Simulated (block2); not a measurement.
# A workflow on CH3FOSi (SMILES F[SiH]1CO1)

Aim: a single-point energy (singlet CH3FOSi, DMRG-CASCI(11 orbitals)/def2-SVP), then a single-point energy (singlet CH3FOSi, DMRG-CASCI(11 orbitals)/def2-SVP), then a single-point energy (doublet CH3FOSi−, DMRG-CASCI(11 orbitals)/def2-SVP) of CH3FOSi. 

The results are computed with block2 0.5.4.

## (1) The system as given

The species is CH3FOSi (7 atoms), meant as a singlet with charge 0. As SMILES, `F[SiH]1CO1`. The shape is that of a GFN2-xTB optimisation.

Bond lengths: F1–Si2 1.601 Å, Si2–C3 1.836 Å, Si2–O4 1.629 Å, C3–O4 1.490 Å, Si2–H5 1.429 Å, C3–H6 1.080 Å, C3–H7 1.081 Å. Some angles: F1–Si2–C3 118.7°, F1–Si2–O4 115.5°, C3–Si2–O4 50.5°, Si2–C3–O4 57.5°, Si2–O4–C3 72.0°, F1–Si2–H5 110.3°, C3–Si2–H5 127.5°, O4–Si2–H5 121.3°, Si2–C3–H6 122.7°, Si2–C3–H7 122.1°.

## (2) A single-point energy at DMRG-CASCI(11 orbitals)/def2-SVP (start occupation bias 0.2) (run 1)

Input file run_dmrg.py:

```python
import numpy as np
from pyscf import gto, mcscf, mp, scf
from pyblock2._pyscf.ao2mo import integrals as itg
from pyblock2.driver.core import DMRGDriver, SymmetryTypes

mol = gto.M(atom="""
F
Si 1 1.601474
C 2 1.836231 1 118.70409
O 3 1.49005 2 57.50482 1 100.60859
H 2 1.428937 1 110.32619 4 142.25292
H 3 1.079942 4 111.16401 2 -116.16815
H 3 1.080829 6 114.13625 4 126.96317
""", basis="def2-svp", charge=0, spin=0, verbose=4, max_memory=2000)
print("nao = %d" % (mol.nao))
mf = scf.RHF(mol)
mf.conv_tol = 1e-10
mf.max_cycle = 200
mf.kernel()
if not mf.converged:
    mf = mf.newton().run(mf.mo_coeff, mf.mo_occ)
print(f"reference energy = {mf.e_tot:.10f}")
occ_no, mo = mcscf.addons.make_natural_orbitals(mp.MP2(mf, frozen=8).run())
mf.mo_coeff = mo
ncas, n_elec, spin, ecore, h1e, g2e, orb_sym = itg.get_rhf_integrals(mf, ncore=14, ncas=11, pg_symm=False, g2e_symm=8)
dmrg = DMRGDriver(scratch="./tmp", symm_type=SymmetryTypes.SU2, stack_mem=1500 << 20, n_threads=1)
dmrg.initialize_system(n_sites=ncas, n_elec=n_elec, spin=spin, orb_sym=orb_sym)
mpo = dmrg.get_qc_mpo(h1e=h1e, g2e=g2e, ecore=ecore, iprint=1)
occs = np.array([1.8] * 6 + [0.2] * 5)
psi = dmrg.get_random_mps(tag="GS", bond_dim=50, nroots=1, occs=occs)
bond_dims = [50] * 2 + [75] * 3 + [100] * 3
noises = [0.0001] * 2 + [0.0001] * 3 + [1e-05] * 3 + [0]
thrds = [1e-07] * 8
e = dmrg.dmrg(mpo, psi, n_sweeps=14, tol=1e-06, bond_dims=bond_dims, noises=noises, thrds=thrds, iprint=1)
ms, dws, es = dmrg.get_dmrg_results()
print("max discarded weight = %.3e" % (dws[-1]))
print("total energy = %.10f" % (e))
dm1 = dmrg.get_1pdm(psi)
print("NOONs =", np.round(np.linalg.eigvalsh(dm1)[::-1], 5).tolist())
c_act = mf.mo_coeff[:, 14:25]
dm_ao = c_act @ dm1 @ c_act.T + 2 * mf.mo_coeff[:, :14] @ mf.mo_coeff[:, :14].T
print("dipole / D =", np.round(scf.hf.dip_moment(mol, dm_ao, verbose=0), 4).tolist())
print("max block entropy = %.4f" % (max(dmrg.get_bipartite_entanglement(psi))))
ci = mcscf.CASCI(mf, 11, (6, 6))
ci.fix_spin_(ss=0)
ci.fcisolver.conv_tol = 1e-10
ci.fcisolver.max_cycle = 200
ci.kernel()
print("exact diagonalisation = %.10f" % (ci.e_tot))
```

Started as:

```console
$ python run_dmrg.py
```

Standard output:

```text
[INPUT] verbose = 4
[... 67 lines left out ...]
converged SCF energy = -502.608618198516
reference energy = -502.6086181985
[... 9 lines left out ...]
integral symmetrize error =  0.0
integral cutoff error =  0.0
[... 49 lines left out ...]
Sweep =   10 | Direction =  forward | Bond dimension =  100 | Noise =  0.00e+00 | Dav threshold =  1.00e-07
Time elapsed =      6.293 | E =    -502.7064557123 | DE = -1.22e-06 | DW = 2.51126e-05

Sweep =   11 | Direction = backward | Bond dimension =  100 | Noise =  0.00e+00 | Dav threshold =  1.00e-07
Time elapsed =      6.999 | E =    -502.7064557924 | DE = -8.01e-08 | DW = 2.51259e-05

max discarded weight = 2.513e-05
total energy = -502.7064557924
NOONs = [1.99954, 1.99107, 1.98949, 1.98189, 1.97818, 1.96565, 0.03438, 0.02145, 0.01887, 0.01402, 0.00545]
dipole / D = [0.9985, 1.9861, -0.5813]
max block entropy = 0.3112

******** <class 'pyscf.mcscf.casci.CASCI'> ********
CAS (6e+6e, 11o), ncore = 14, nvir = 50
natorb = False
canonicalization = True
sorting_mo_energy = False
max_memory 2000 MB (current use 304 MB)
******** <class 'pyscf.fci.addons.SpinPenaltyFCISolver'> ********
max. cycles = 200
conv_tol = 1e-10
davidson only = True
linear dependence = 1e-12
level shift = 0.001
max iter space = 12
max_memory 2000 MB
nroots = 1
pspace_size = 400
spin = None
Density matrix diagonal elements [1.99307849 1.99588108 1.98700586 1.98087818 1.98206567 1.96599405
 0.03424865 0.01931548 0.01713601 0.01836061 0.00603592]
CASCI converged
CASCI E = -502.706501193379  E(CI) = -30.5247030262417  S^2 = 0.0000000
exact diagonalisation = -502.7065011934
```

It took 11 s on 1 thread of Arm Neoverse V2, shared host; peak memory 0.31 GiB.

## (3) The distorted shape: the energy at DMRG-CASCI(11 orbitals)/def2-SVP (start occupation bias 0.1) (run 4)

Input file job.py:

```python
import numpy as np
from pyscf import gto, mcscf, mp, scf
from pyblock2._pyscf.ao2mo import integrals as itg
from pyblock2.driver.core import DMRGDriver, SymmetryTypes

geom = """
F     -4.78867749    -0.17187248     1.04543051
Si    -1.37640092     0.25511303    -0.86562685
C      1.58020788     0.07029781     0.94131038
O      0.60119747    -2.08582300    -0.58228131
H     -1.77800552     1.47434543    -3.24129604
H      3.36426052     0.73914748     0.21011865
H      1.60998997    -0.37972157     2.93336517
"""
mol = gto.M(
    atom=geom,
    basis="def2-svp",
    unit="bohr",
    charge=0,
    spin=0,
    verbose=4,
    max_memory=2000,
)
print("nao: %d" % (mol.nao))
mf = scf.RHF(mol)
mf.conv_tol = 1e-10
mf.max_cycle = 200
mf.kernel()
if not mf.converged:
    mf = mf.newton().run(mf.mo_coeff, mf.mo_occ)
print("E(HF): %.10f" % (mf.e_tot))
# natural orbitals of MP2 give a compact matrix product state
occ_no, mo = mcscf.addons.make_natural_orbitals(mp.MP2(mf, frozen=8).run())
mf.mo_coeff = mo
ncas, n_elec, spin, ecore, h1e, g2e, orb_sym = itg.get_rhf_integrals(mf, ncore=14, ncas=11, pg_symm=False, g2e_symm=1)
dmrg = DMRGDriver(scratch="./tmp", symm_type=SymmetryTypes.SU2, stack_mem=1500 << 20, n_threads=1)
# order the orbitals along the chain
idx = dmrg.orbital_reordering(h1e, g2e, method="fiedler")
print("orbital order:", idx.tolist())
h1e = h1e[np.ix_(idx, idx)]
g2e = g2e[np.ix_(idx, idx, idx, idx)]
orb_sym = np.array(orb_sym)[idx]
dmrg.initialize_system(n_sites=ncas, n_elec=n_elec, spin=spin, orb_sym=orb_sym)
mpo = dmrg.get_qc_mpo(h1e=h1e, g2e=g2e, ecore=ecore, iprint=0)
occs = np.array([1.9] * 6 + [0.1] * 5)[idx]
psi = dmrg.get_random_mps(tag="GS", bond_dim=25, nroots=1, occs=occs)
bond_dims = [25] * 3 + [50] * 4 + [75] * 2 + [100] * 3
noises = [0.001] * 3 + [0.0001] * 4 + [0.0001] * 2 + [1e-05] * 3 + [0]
thrds = [1e-07] * 12
e = dmrg.dmrg(mpo, psi, n_sweeps=18, tol=1e-06, bond_dims=bond_dims, noises=noises, thrds=thrds, iprint=1)
ms, dws, es = dmrg.get_dmrg_results()
print("discarded weight: %.3e" % (dws[-1]))
print("E(final): %.10f" % (e))
csf, coef = dmrg.get_csf_coefficients(psi, cutoff=0.08, iprint=1)
print("leading coefficient squared: %.4f" % (np.max(np.abs(coef)) ** 2))
# exact diagonalisation in the same space
ci = mcscf.CASCI(mf, 11, (6, 6))
ci.fix_spin_(ss=0)
ci.fcisolver.conv_tol = 1e-10
ci.fcisolver.max_cycle = 200
ci.kernel()
print("exact diagonalisation: %.10f" % (ci.e_tot))
```

Started as:

```console
$ python job.py
```

Standard output:

```text
[INPUT] verbose = 4
[... 69 lines left out ...]
converged SCF energy = -502.527901313662
[... 45 lines left out ...]
Sweep =   11 | Direction = backward | Bond dimension =  100 | Noise =  1.00e-05 | Dav threshold =  1.00e-07
Time elapsed =      5.222 | E =    -502.6359505492 | DE = -2.38e-06 | DW = 5.71687e-06

Sweep =   12 | Direction =  forward | Bond dimension =  100 | Noise =  0.00e+00 | Dav threshold =  1.00e-07
Time elapsed =      6.078 | E =    -502.6359505173 | DE = 3.19e-08 | DW = 5.54663e-06

discarded weight: 5.547e-06
E(final): -502.6359505173
mps center changed (temporarily)
DTRIE T =      0.001
Number of CSF =          2 (cutoff =      0.08)
Sum of weights of included CSF =    0.949843378088899

CSF          0 00022220022  =   -0.970841054812090
CSF          1 00022202022  =    0.085504528419534
leading coefficient squared: 0.9425

******** <class 'pyscf.mcscf.casci.CASCI'> ********
CAS (6e+6e, 11o), ncore = 14, nvir = 50
natorb = False
canonicalization = True
sorting_mo_energy = False
max_memory 2000 MB (current use 302 MB)
******** <class 'pyscf.fci.addons.SpinPenaltyFCISolver'> ********
max. cycles = 200
conv_tol = 1e-10
davidson only = True
linear dependence = 1e-12
level shift = 0.001
max iter space = 12
max_memory 2000 MB
nroots = 1
pspace_size = 400
spin = None
Density matrix diagonal elements [1.99836081 1.98766842 1.98013735 1.97506592 1.9759072  1.96590604
 0.03819774 0.03429607 0.01949022 0.01935095 0.00561927]
CASCI converged
CASCI E = -502.635971096862  E(CI) = -30.1566494575379  S^2 = 0.0000000
exact diagonalisation: -502.6359710969
```

Wall time 11 s (1 thread of Arm Neoverse V2, shared host); peak memory 0.31 GiB.

## (4) The doublet anion: the energy at DMRG-CASCI(11 orbitals)/def2-SVP (start occupation bias 0.3) (run 5)

Input file dmrg.py:

```python
import numpy as np
from pyscf import gto, mcscf, mp, scf
from pyblock2._pyscf.ao2mo import integrals as itg
from pyblock2.driver.core import DMRGDriver, SymmetryTypes

mol = gto.M(atom=[
    ("F", (-2.117370, -0.038810, 0.319850)),
    ("Si", (-0.728360, 0.135000, -0.458070)),
    ("C", (0.836210, 0.037200, 0.498120)),
    ("O", (0.318140, -1.103770, -0.308130)),
    ("H", (-0.940880, 0.780190, -1.715220)),
    ("H", (1.780290, 0.391140, 0.111190)),
    ("H", (0.851970, -0.200940, 1.552270)),
], basis="def2-svp", charge=-1, spin=1, verbose=3)
print("nao = %d" % (mol.nao))
mf = scf.ROHF(mol)
mf.conv_tol = 1e-10
mf.max_cycle = 200
mf.kernel()
if not mf.converged:
    mf = mf.newton().run(mf.mo_coeff, mf.mo_occ)
print(f"E(HF) = {mf.e_tot:.10f}")
occ_no, mo = mcscf.addons.make_natural_orbitals(mp.MP2(mf.to_uhf(), frozen=8).run())
mf.mo_coeff = mo
ncas, n_elec, spin, ecore, h1e, g2e, orb_sym = itg.get_rhf_integrals(mf, ncore=14, ncas=11, pg_symm=False, g2e_symm=1)
dmrg = DMRGDriver(scratch="./tmp", symm_type=SymmetryTypes.SU2, stack_mem=1500 << 20, n_threads=1)
idx = dmrg.orbital_reordering(h1e, g2e, method="fiedler")
print("orbital order:", idx.tolist())
h1e = h1e[np.ix_(idx, idx)]
g2e = g2e[np.ix_(idx, idx, idx, idx)]
orb_sym = np.array(orb_sym)[idx]
dmrg.initialize_system(n_sites=ncas, n_elec=n_elec, spin=spin, orb_sym=orb_sym)
mpo = dmrg.get_qc_mpo(h1e=h1e, g2e=g2e, ecore=ecore, iprint=1)
occs = np.array([1.7] * 6 + [1.0] * 1 + [0.3] * 4)[idx]
psi = dmrg.get_random_mps(tag="GS", bond_dim=50, nroots=1, occs=occs)
bond_dims = [50] * 2 + [75] * 4 + [100] * 4
noises = [0.0001] * 2 + [0.0001] * 4 + [1e-05] * 4 + [0]
thrds = [1e-07] * 10
e = dmrg.dmrg(mpo, psi, n_sweeps=16, tol=1e-07, bond_dims=bond_dims, noises=noises, thrds=thrds, iprint=1)
ms, dws, es = dmrg.get_dmrg_results()
print("DW = %.3e" % (dws[-1]))
print(f"final energy = {e:.10f}")
dm1 = dmrg.get_1pdm(psi)
print("occupation numbers =", np.round(np.linalg.eigvalsh(dm1)[::-1], 5).tolist())
c_act = mf.mo_coeff[:, 14:25][:, idx]
dm_ao = c_act @ dm1 @ c_act.T + 2 * mf.mo_coeff[:, :14] @ mf.mo_coeff[:, :14].T
print("dipole moment (debye) =", np.round(scf.hf.dip_moment(mol, dm_ao, verbose=0), 4).tolist())
print(f"largest bipartite entropy = {max(dmrg.get_bipartite_entanglement(psi)):.4f}")
ci = mcscf.CASCI(mf, 11, (7, 6))
ci.fix_spin_(ss=0.75)
ci.fcisolver.conv_tol = 1e-10
ci.fcisolver.max_cycle = 200
ci.kernel()
print("exact diagonalisation = %.10f" % (ci.e_tot))
```

Started as:

```console
$ python dmrg.py
```

Standard output:

```text
nao = 75
converged SCF energy = -502.493368356486
E(HF) = -502.4933683565
E(UMP2) = -503.096281650334  E_corr = -0.602913293848562
E(SCS-UMP2) = -503.081623777976  E_corr = -0.588255421490001
orbital order: [6, 10, 4, 2, 0, 8, 9, 1, 3, 7, 5]
integral symmetrize error =  0.0
integral cutoff error =  0.0
mpo terms =       8786

[... 32 lines left out ...]
Sweep =    5 | Direction = backward | Bond dimension =   75 | Noise =  1.00e-04 | Dav threshold =  1.00e-07
Time elapsed =      3.097 | E =    -502.5741479217 | DE = -2.97e-07 | DW = 3.02332e-06

Sweep =    6 | Direction =  forward | Bond dimension =  100 | Noise =  1.00e-05 | Dav threshold =  1.00e-07
Time elapsed =      3.841 | E =    -502.5741584641 | DE = -1.05e-05 | DW = 1.06999e-06

Sweep =    7 | Direction = backward | Bond dimension =  100 | Noise =  1.00e-05 | Dav threshold =  1.00e-07
Time elapsed =      4.708 | E =    -502.5741594754 | DE = -1.01e-06 | DW = 1.18576e-06

Sweep =    8 | Direction =  forward | Bond dimension =  100 | Noise =  1.00e-05 | Dav threshold =  1.00e-07
Time elapsed =      5.585 | E =    -502.5741597927 | DE = -3.17e-07 | DW = 1.19152e-06

Sweep =    9 | Direction = backward | Bond dimension =  100 | Noise =  1.00e-05 | Dav threshold =  1.00e-07
Time elapsed =      6.453 | E =    -502.5741598133 | DE = -2.06e-08 | DW = 1.21084e-06

Sweep =   10 | Direction =  forward | Bond dimension =  100 | Noise =  0.00e+00 | Dav threshold =  1.00e-08
Time elapsed =      7.356 | E =    -502.5741598256 | DE = -1.23e-08 | DW = 1.12510e-06

DW = 1.125e-06
final energy = -502.5741598256
occupation numbers = [1.99963, 1.99724, 1.99377, 1.98526, 1.98031, 1.96744, 1.00044, 0.03376, 0.01998, 0.01754, 0.00464]
dipole moment (debye) = [2.7489, -0.5943, 0.3172]
largest bipartite entropy = 0.1507
CASCI E = -502.574165426318  E(CI) = -30.3289626074059  S^2 = 0.7500000
exact diagonalisation = -502.5741654263
```

Wall time 12 s (1 thread of Arm Neoverse V2, shared host); peak memory 0.3 GiB.

## (5) What came out

| quantity | value |
| --- | --- |
| run 1, DMRG-CASCI(11 orbitals)/def2-SVP: total energy | -502.70646 Eh |
| run 1, DMRG-CASCI(11 orbitals)/def2-SVP: dipole moment (of the density that the program reports) | 2.30 D |
| distorted shape: total energy | -502.63595 Eh |
| doublet anion: total energy | -502.57416 Eh |
